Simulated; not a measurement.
# NbMoS4: the cost of one run

Computed with an electronic-structure code (DFT PBE, scalar-relativistic, plane waves, PAW, unless a step's input says otherwise).

**1. The system as given**

The structure is hexagonal, space group P-6m2 (No. 187). Conventional cell: a = 3.268 Å, b = 3.268 Å, c = 14.758 Å, α = 90.00°, β = 90.00°, γ = 120.00°. Nb (site symmetry -6m2) has 6 S at 2.47 Å in its first shell of neighbours. Mo (site symmetry -6m2) has 6 S at 2.43 Å in its first shell of neighbours. S (site symmetry 3m) is surrounded by 3 Mo at 2.43 Å. S (site symmetry 3m) is surrounded by 3 Nb at 2.47 Å.

Coordinates:

```cif
data_structure
_symmetry_space_group_name_H-M 'P 1'
_symmetry_Int_Tables_number 1
_cell_length_a 3.2676
_cell_length_b 3.2676
_cell_length_c 14.7580
_cell_angle_alpha 90.000
_cell_angle_beta 90.000
_cell_angle_gamma 120.000
_cell_volume 136.46
loop_
_atom_site_label
_atom_site_type_symbol
_atom_site_fract_x
_atom_site_fract_y
_atom_site_fract_z
_atom_site_occupancy
Nb1 Nb 0.00000 0.00000 0.50000 1
Mo1 Mo 0.33333 0.66667 0.00000 1
S1 S 0.66667 0.33333 0.10406 1
S2 S 0.66667 0.33333 0.89594 1
S3 S 0.66667 0.33333 0.60764 1
S4 S 0.66667 0.33333 0.39236 1
```

The cell was relaxed beforehand at this level, from a generated guess; it needn't be the stable form of this composition. At a tolerance of 0.05 Å it has space group P-6m2 (No. 187); it has 22.74 Å³/atom, an uncorrected energy of -0.96 eV/atom over the elements.

**2. Static run: bands, density of states and charges**

Input file input.yaml:

```yaml
crystal:
  lattice:
    - [3.2675607147, 2.89e-08, 0.0]
    - [-1.6337803823, 2.8297905729, 0.0]
    - [0.0, 0.0, 14.758031]
  atoms:
    - { symbol: Nb, position: [0.0, 0.0, 0.5] }
    - { symbol: Mo, position: [0.3333333333, 0.6666666667, 0.0] }
    - { symbol: S, position: [0.6666666667, 0.3333333333, 0.104062] }
    - { symbol: S, position: [0.6666666667, 0.3333333333, 0.895938] }
    - { symbol: S, position: [0.6666666667, 0.3333333333, 0.60764] }
    - { symbol: S, position: [0.6666666667, 0.3333333333, 0.39236] }
basis:
  ecutwfc: 420
kpoints:
  mp_grid: { grid: [12, 12, 4] }
  band_path:
    path:
      - [[0.0, 0.0, 0.0], [0.5, 0.0, 0.0], [0.33333333, 0.33333333, 0.0], [0.0, 0.0, 0.0], [0.0, 0.0, 0.5], [0.5, 0.0, 0.5], [0.33333333, 0.33333333, 0.5], [0.0, 0.0, 0.5]]
      - [[0.5, 0.0, 0.5], [0.5, 0.0, 0.0]]
      - [[0.33333333, 0.33333333, 0.5], [0.33333333, 0.33333333, 0.0]]
    npoints: 14
hamiltonian:
  xc: pbe
scf:
  occupations: { method: gaussian, width: 0.1 }
  n_extra_bands: 15
output:
  forces: true
  stress: true
  eigenvalues: true
  populations: true
  dos: { projected: true, de: 0.02, nscf_kmesh: { grid: [15, 15, 5] } }
  bader: true
  write_density: true
  write_potential: true
  elf: true
  volumetric_format: npy
```

Launch:

```sh
> dft run input.yaml --threads 4 --pin off --max-ram 8192MiB --backend cpu --events-out ev --progress --plain --runs-dir out
```

What time and memory should one allow on 4 threads of Intel Xeon 6975P-C (Granite Rapids), shared host?

About 20 s, with a peak of 0.83 GiB.
